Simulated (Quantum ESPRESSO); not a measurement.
The system is RuRh4.

```xyz
5
Lattice="-2.5735 2.5735 2.5735 2.5735 -2.5735 2.5735 2.5735 2.5735 -2.5735" Properties=species:S:1:pos:R:3 pbc="T T T"
Ru    0.0000    0.0000    0.0000
Rh    1.2868    1.2868   -1.2868
Rh   -1.2868    1.2868    1.2868
Rh    1.2868   -1.2868    1.2868
Rh    1.2868    1.2868    1.2868
```

The cell was built by a generator and needn't be a form met in nature.

Base run:

```yaml
Program: Quantum ESPRESSO 7.5
Functional: PBE
Potentials_or_basis: SSSP 1.3 efficiency PBE
Cutoff: 816 eV
Density_cutoff: 3265 eV
k_mesh: 7 × 7 × 7
Occupations: fermi-dirac, width 0.05 eV
Spin: no spin polarisation
```

Its results: band gap on the k mesh none (metal or under the smearing width); pressure 86.9 GPa.

**Question.** The run is repeated on the same cell with these changes: potentials or basis from SSSP 1.3 efficiency PBE to PseudoDojo 0.4.1 SR PBEsol standard; cutoff from 816 eV to 1197 eV; density cutoff from 3265 eV to 4789 eV; occupations from fermi-dirac, width 0.05 eV to cold, width 0.136 eV. What comes out?

**Answer.** Band gap on the k mesh none (metal or under the smearing width); pressure 88.8 GPa.

Caveats: the pressure on the cell as given is tens of GPa; the potentials were made for another functional, which shifts forces and pressure (some runs).

Of two timed runs behind this (inputs of 5 atoms), the shorter took 57 s of wall time and the longer 4.6 min, on one thread of Intel Xeon Platinum 8488C (Sapphire Rapids). For example: PBE single point, 57 s. The hosts were shared with other jobs.
